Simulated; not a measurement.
# Na2Sc (P-3m1): convergence with smearing width

Aim: find how far smearing width must go before the results for Na2Sc settle, at PBE. This setting moves, with any that are tied to it; all else stays.

Program: an electronic-structure code. These are calculated values, not measurements. Logs are shortened: lines on timing, memory, paths and dates and some standing lists are left out, and cuts for length are marked.

**1. The structure**

It takes space group P-3m1 (No. 164, trigonal). The conventional cell has a = 3.373 Å, b = 3.373 Å, c = 5.630 Å, α = 90.00°, β = 90.00°, γ = 120.00°. Na (site symmetry 3m) has 3 Sc at 2.40 Å as nearest neighbours. Sc (site symmetry -3m) is surrounded by 6 Na at 2.40 Å.

The cell was built by a generator and needn't be a form met in nature.

**2. With smearing width 0.3 eV**

Contents of input.yaml:

```yaml
crystal:
  lattice:
    - [3.37308506, 0.0, 0.0]
    - [-1.68654253, 2.92117735, 0.0]
    - [0.0, 0.0, 5.63004703]
  atoms:
    - { symbol: Na, position: [0.33333333, 0.66666667, 0.25] }
    - { symbol: Na, position: [0.66666667, 0.33333333, 0.75] }
    - { symbol: Sc, position: [0.0, 0.0, 0.0] }
hamiltonian:
  xc: pbe
  pseudopotentials: { kind: paw }
kpoints:
  mp_grid: { grid: [8, 8, 4] }
scf:
  occupations: { method: cold, width: 0.3 }
output:
  forces: true
  stress: true
  eigenvalues: true
```

Potentials or basis: built-in PAW.

Started as:

```console
dft run input.yaml --threads 2 --pin off --max-ram 5632MiB --backend cpu --events-out ev --progress --plain --runs-dir out
```

It took 0.94 s on 2 threads of Arm Neoverse V2, shared host; peak memory 0.32 GiB.

Results:

```
Free energy            : -5102.6989 eV
Pressure               : 29.5 GPa
Largest force          : 3.972 eV/Å
Band gap on the k mesh : none (metal or under the smearing width)
```

**3. With smearing width 0.2 eV**

Changes to input.yaml since step 2:

```diff
@@ -15,3 +15,3 @@
 scf:
-  occupations: { method: cold, width: 0.3 }
+  occupations: { method: cold, width: 0.2 }
 output:
```

Potentials or basis: built-in PAW.

Started as:

```console
dft run input.yaml --threads 2 --pin off --max-ram 5632MiB --backend cpu --events-out ev --progress --plain --runs-dir out
```

Run time: 0.93 s. Hardware: 2 threads of Arm Neoverse V2, shared host; peak memory 0.32 GiB.

What came out:

```
Free energy            : -5102.6889 eV
Pressure               : 29.4 GPa
Largest force          : 3.958 eV/Å
Band gap on the k mesh : none (metal or under the smearing width)
```

**4. With smearing width 0.15 eV**

Changes to input.yaml since step 3:

```diff
@@ -15,3 +15,3 @@
 scf:
-  occupations: { method: cold, width: 0.2 }
+  occupations: { method: cold, width: 0.15 }
 output:
```

Started as:

```console
dft run input.yaml --threads 2 --pin off --max-ram 5632MiB --backend cpu --events-out ev --progress --plain --runs-dir out
```

It took 0.94 s on 2 threads of Arm Neoverse V2, shared host; peak memory 0.32 GiB.

What came out:

| Property | Result |
| --- | --- |
| Free energy | -5102.6837 eV |
| Pressure | 29.3 GPa |
| Largest force | 3.956 eV/Å |
| Band gap on the k mesh | none (metal or under the smearing width) |

**5. With smearing width 0.1 eV**

Changes to input.yaml since step 4:

```diff
@@ -15,3 +15,3 @@
 scf:
-  occupations: { method: cold, width: 0.15 }
+  occupations: { method: cold, width: 0.1 }
 output:
```

Started as:

```console
dft run input.yaml --threads 2 --pin off --max-ram 5632MiB --backend cpu --events-out ev --progress --plain --runs-dir out
```

Wall time 0.96 s (2 threads of Arm Neoverse V2, shared host); peak memory 0.32 GiB.

What came out:

- Free energy: -5102.6783 eV
- Pressure: 29.3 GPa
- Largest force: 3.954 eV/Å
- Band gap on the k mesh: none (metal or under the smearing width)

**6. With smearing width 0.05 eV**

Changes to input.yaml since step 5:

```diff
@@ -15,3 +15,3 @@
 scf:
-  occupations: { method: cold, width: 0.1 }
+  occupations: { method: cold, width: 0.05 }
 output:
```

Potentials or basis: built-in PAW.

Started as:

```console
dft run input.yaml --threads 2 --pin off --max-ram 5632MiB --backend cpu --events-out ev --progress --plain --runs-dir out
```

Wall time 0.98 s (2 threads of Arm Neoverse V2, shared host); peak memory 0.32 GiB.

The run converged. Its results:

| Item | Value |
| --- | --- |
| Free energy | -5102.6761 eV |
| Pressure | 29.3 GPa |
| Largest force | 3.958 eV/Å |
| Band gap on the k mesh | none (metal or under the smearing width) |

**7. With smearing width 0.025 eV**

Changes to input.yaml since step 6:

```diff
@@ -15,3 +15,3 @@
 scf:
-  occupations: { method: cold, width: 0.05 }
+  occupations: { method: cold, width: 0.025 }
 output:
```

Started as:

```console
dft run input.yaml --threads 2 --pin off --max-ram 5632MiB --backend cpu --events-out ev --progress --plain --runs-dir out
```

Run time: 1.1 s. Hardware: 2 threads of Arm Neoverse V2, shared host; peak memory 0.32 GiB.

Results (log left out):

```yaml
Free_energy: -5102.6764 eV
Pressure: 29.3 GPa
Largest_force: 3.966 eV/Å
Band_gap_on_the_k_mesh: none (metal or under the smearing width)
```

**8. With smearing width 0.01 eV**

Changes to input.yaml since step 7:

```diff
@@ -15,3 +15,3 @@
 scf:
-  occupations: { method: cold, width: 0.025 }
+  occupations: { method: cold, width: 0.01 }
 output:
```

Started as:

```console
dft run input.yaml --threads 2 --pin off --max-ram 5632MiB --backend cpu --events-out ev --progress --plain --runs-dir out
```

It took 0.96 s on 2 threads of Arm Neoverse V2, shared host; peak memory 0.32 GiB.

It converged, with:

| Quantity | Value |
| --- | --- |
| Free energy | -5102.6765 eV |
| Pressure | 29.3 GPa |
| Largest force | 3.970 eV/Å |
| Band gap on the k mesh | none (metal or under the smearing width) |

**9. With smearing width 0.005 eV**

Changes to input.yaml since step 8:

```diff
@@ -15,3 +15,3 @@
 scf:
-  occupations: { method: cold, width: 0.01 }
+  occupations: { method: cold, width: 0.005 }
 output:
```

Potentials or basis: built-in PAW.

Started as:

```console
dft run input.yaml --threads 2 --pin off --max-ram 5632MiB --backend cpu --events-out ev --progress --plain --runs-dir out
```

Output:

```text
Warning: RAYON_NUM_THREADS=2 ignored (pool sized by the plan → 2); use --threads N
Engine: dft, aarch64-unknown-linux-gnu
Pseudopotentials: kind: paw
Pseudopotential: Na, paw, valence charge 9, recommended cutoff 420 eV (normal), Na.paw
Pseudopotential: Sc, paw, valence charge 11, recommended cutoff 420 eV (normal), Sc.paw
Functional definition: PBE
  parameter kappa = 0.804
  parameter beta = 0.06672455060314922
  exchange = pbe_x(kappa = kappa, mu = beta*pi^2/3)
  correlation = pbe_c(beta = beta)
Crystal: 3 atoms, lattice volume = 55.475 Å³
Basis set: ecut = 420 eV, 1099 PW (Γ), exchange–correlation on 48×48×80 points (8 copies of the dense FFT grid, shifted against one another)
Bands: 19, of which v1, the nominal top of the filled ones, is band 15 counted from 1 (14 counted from 0)
Symmetry: 12 space group operations
Space group: P-3m1 (ITA 164), of the structure as read, at distance tolerance 3.8e-5 Å
k-points: 35 of 256
Non-local potential: Na, projectors of the file, l = 0: 3, l = 1: 2, l = 2: 1
Non-local potential: Sc, projectors of the file, l = 0: 3, l = 1: 2, l = 2: 3, l = 3: 1
PAW form: soft (Blöchl's): semilocal exchange-correlation on the pseudo side does not see the compensation charge
PAW one-centre angular grid: Na, 110 points (default); XC on 64 Gauss nodes
PAW one-centre angular grid: Sc, 590 points (default); XC on 64 Gauss nodes
Initial density: superposition of atomic densities (neutral atoms: chi_scale 0, normalization atom), corrected by the library's trained network
Initial wavefunctions: pseudopotential atomic-orbital guess
Functional: x = pbe(κ = 0.804, μ = 0.2195149727645171), c = pbe(β = 0.06672455060314922)
SCF iter   1: F=—  HF=-5102.825817 eV  |F-HF|=—  |Δ(HF+E_count)|=         —  Δρ=1.79e-2  dr2=8.72e-1  ethr=1.77e-3  ⟨swp⟩=5.6  Hψ=2739  notcnv=0
preconditioner: auto → Resta (q_TF=auto, 2.449 Å⁻¹)  ε∞=14.2  [insulator: Δε(μ)=0.008 eV  Ē_g=3.073 eV  σ=0.005 eV  W_gap=0.93  n_scr=22 (ndim 8)  ℏωp=11.1 eV  f_vac=0.000  D(μ)=7.34/eV (n_scr^D=110)  ε∞_Penn≈14.2]
SCF iter   2: F=—  HF=-5102.704234 eV  |F-HF|=—  |Δ(HF+E_count)|=   1.22e-1  S|Δr|=    0.00e0  Δρ=7.51e-3  dr2=1.34e-1  ethr=1.77e-3  ⟨swp⟩=2.0  Hψ=1085  notcnv=0  defer=14
SCF iter   3: F=—  HF=-5102.679421 eV  |F-HF|=—  |Δ(HF+E_count)|=   2.48e-2  S|Δr|=    0.00e0  Δρ=2.87e-3  dr2=1.39e-2  ethr=4.63e-4  ⟨swp⟩=2.1  Hψ=879  notcnv=0  defer=13
SCF iter   4: F=—  HF=-5102.676766 eV  |F-HF|=—  |Δ(HF+E_count)|=   2.65e-3  S|Δr|=    0.00e0  Δρ=1.03e-3  dr2=1.50e-3  ethr=4.78e-5  ⟨swp⟩=2.0  Hψ=875  notcnv=0  defer=13
SCF iter   5: F=—  HF=-5102.676593 eV  |F-HF|=—  |Δ(HF+E_count)|=   1.73e-4  S|Δr|=    0.00e0  Δρ=3.15e-4  dr2=8.97e-5  ethr=5.19e-6  ⟨swp⟩=2.1  Hψ=880  notcnv=0  defer=14
SCF iter   6: F=—  HF=-5102.676557 eV  |F-HF|=—  |Δ(HF+E_count)|=   3.61e-5  S|Δr|=    0.00e0  Δρ=1.10e-4  dr2=1.12e-5  ethr=3.09e-7  ⟨swp⟩=2.5  Hψ=997  notcnv=0  defer=14
SCF iter   7: F=—  HF=-5102.676557 eV  |F-HF|=—  |Δ(HF+E_count)|=   3.60e-7  S|Δr|=    0.00e0  Δρ=3.97e-5  dr2=5.82e-7  ethr=3.86e-8  ⟨swp⟩=2.0  Hψ=943  notcnv=0  defer=14
SCF iter   8: F=-5102.676556 eV  HF=-5102.676556 eV  |F-HF|=1.82e-8  |Δ(HF+E_count)|=   1.22e-7  S|Δr|=    0.00e0  Δρ=9.25e-6  dr2=4.51e-8  ethr=3.45e-10  ⟨swp⟩=6.1  Hψ=2875  notcnv=0
SCF 1 converged in 8 iterations: F = -5102.676556 eV  dr2 = 4.51e-8
SCF converged after 8 iterations
Stability not checked: this state was not tested for a lower state beside it, because cold or Methfessel-Paxton smearing, or corrected tetrahedra, fill the levels in a way that the test cannot read (fill_not_monotonic; see scf.lower_state_search)
Free energy (F): -5102.676556 eV
Harris-Foulkes:  -5102.676556 eV  (|F-HF|=1.82e-8)
Internal energy: -5102.676573 eV  (E = F + TS)
E sigma→0 (E₀):  -5102.676562 eV
Entropy (-TS):   0.000016 eV (0.005 meV/atom)
Fermi energy:    8.227002 eV
--- Per-component energies (eV) ---
  E_band       = -553.802463
  E_kinetic    = 514.315743
  E_local      = -3572.640512  (includes V_loc(G=0)·N_el)
  E_nonlocal   = 321.735769
  E_hartree    = 1307.433511
  E_xc         = -185.460512
  E_vxc        = -233.727111  (∫ρ·V_xc dr)
  E_paw        = -1484.033529  (= ΣΔE_a)
  E_vpaw       = -198.350333  (= ΣTr[D̂ρ^β])
  E_aug_tail   = -0.000009  (compensation charges beyond the density's cutoff)
  E_ewald      = -2004.027034
  E_smearing   = 0.000016  (= −TS)
  E_closure    = 0.000000  (closes the sum)
  Σ components = -5102.676556   (vs F -5102.676556, Δ=0.00e0)
--- Forces (eV/Å), atoms counted from 1 ---
  atom   1  Na     0.00000000     0.00000000     3.96956930
  atom   2  Na    -0.00000000    -0.00000000    -3.96956930
  atom   3  Sc    -0.00000000     0.00000000     0.00000000
  max |Σ_I F_I| component: 8.88e-16 eV/Å
--- Stress (GPa, compression-positive) ---
       28.053908       0.000000       0.000000
        0.000000      28.053908       0.000000
        0.000000       0.000000      31.865989
  P = ⅓ Tr σ = 29.3246 GPa (293.246 kbar)
--- Band table (eV; the first three rows and the last of 35) ---
  k-point 0: bands = ["-45.1054", "-45.0828", "-41.3246", "-20.2976", "-19.9568", "-19.9568", "-17.0657", "-17.0225", "-17.0225", "-16.9503", "-16.9503", "-16.9275", "3.3750", "6.5811", "8.4552", "9.0985", "9.0985", "10.1516", "10.1516"]
  k-point 1: bands = ["-45.1040", "-45.0842", "-41.3245", "-20.2976", "-19.9568", "-19.9568", "-17.0494", "-17.0201", "-17.0201", "-16.9528", "-16.9528", "-16.9447", "3.6608", "6.0144", "8.1722", "9.0977", "9.0977", "10.1429", "10.1429"]
  k-point 2: bands = ["-45.1024", "-45.0859", "-41.3245", "-20.2976", "-19.9568", "-19.9568", "-17.0241", "-17.0175", "-17.0175", "-16.9709", "-16.9554", "-16.9554", "4.1535", "5.2460", "8.0542", "9.0970", "9.0970", "10.1342", "10.1342"]
  k-point 34: bands = ["-45.0796", "-45.0793", "-41.3143", "-20.3316", "-20.2169", "-20.1443", "-17.0620", "-17.0368", "-17.0187", "-16.9436", "-16.9426", "-16.9156", "7.2870", "7.8662", "8.4958", "9.1054", "9.1153", "10.1718", "12.2722"]
```

Run time: 0.96 s. Hardware: 2 threads of Arm Neoverse V2, shared host; peak memory 0.32 GiB.

What came out:

| Item | Value |
| --- | --- |
| Free energy | -5102.6766 eV |
| Pressure | 29.3 GPa |
| Largest force | 3.970 eV/Å |
| Band gap on the k mesh | none (metal or under the smearing width) |

**10. The series at a glance**

| smearing width | energy less the tightest run, at zero smearing (meV/atom) | pressure (GPa) | largest force (eV/Å) | SCF cycles | CPU time (s) | peak memory (GiB) |
| --- | --- | --- | --- | --- | --- | --- |
| 0.3 eV | -3.63 | 29.49 | 3.972 | 8 | 1.7 | 0.32 |
| 0.2 eV | -1.96 | 29.37 | 3.958 | 8 | 1.7 | 0.32 |
| 0.15 eV | -0.50 | 29.34 | 3.956 | 8 | 1.7 | 0.32 |
| 0.1 eV | 0.43 | 29.30 | 3.954 | 8 | 1.8 | 0.32 |
| 0.05 eV | 0.13 | 29.30 | 3.958 | 9 | 1.8 | 0.32 |
| 0.025 eV | 0.03 | 29.33 | 3.966 | 9 | 1.9 | 0.32 |
| 0.01 eV | 0.01 | 29.33 | 3.970 | 8 | 1.8 | 0.32 |
| 0.005 eV | 0.00 | 29.32 | 3.970 | 8 | 1.8 | 0.32 |

Against the tightest run, the energy stays within 1 meV/atom from 0.15 eV on; the pressure stays within 0.1 GPa from 0.2 eV on; the largest force stays within 0.005 eV/Å from 0.025 eV on. Narrower smearing needs a denser k mesh, so at a fixed mesh the narrowest width isn't the most accurate. The tightest run that finished is the yardstick and may itself not be fully converged.

Caveats: the pressure on the cell as given is tens of GPa; forces of over 1 eV/Å show positions far from the minimum, so gaps and moduli don't describe the material at rest.
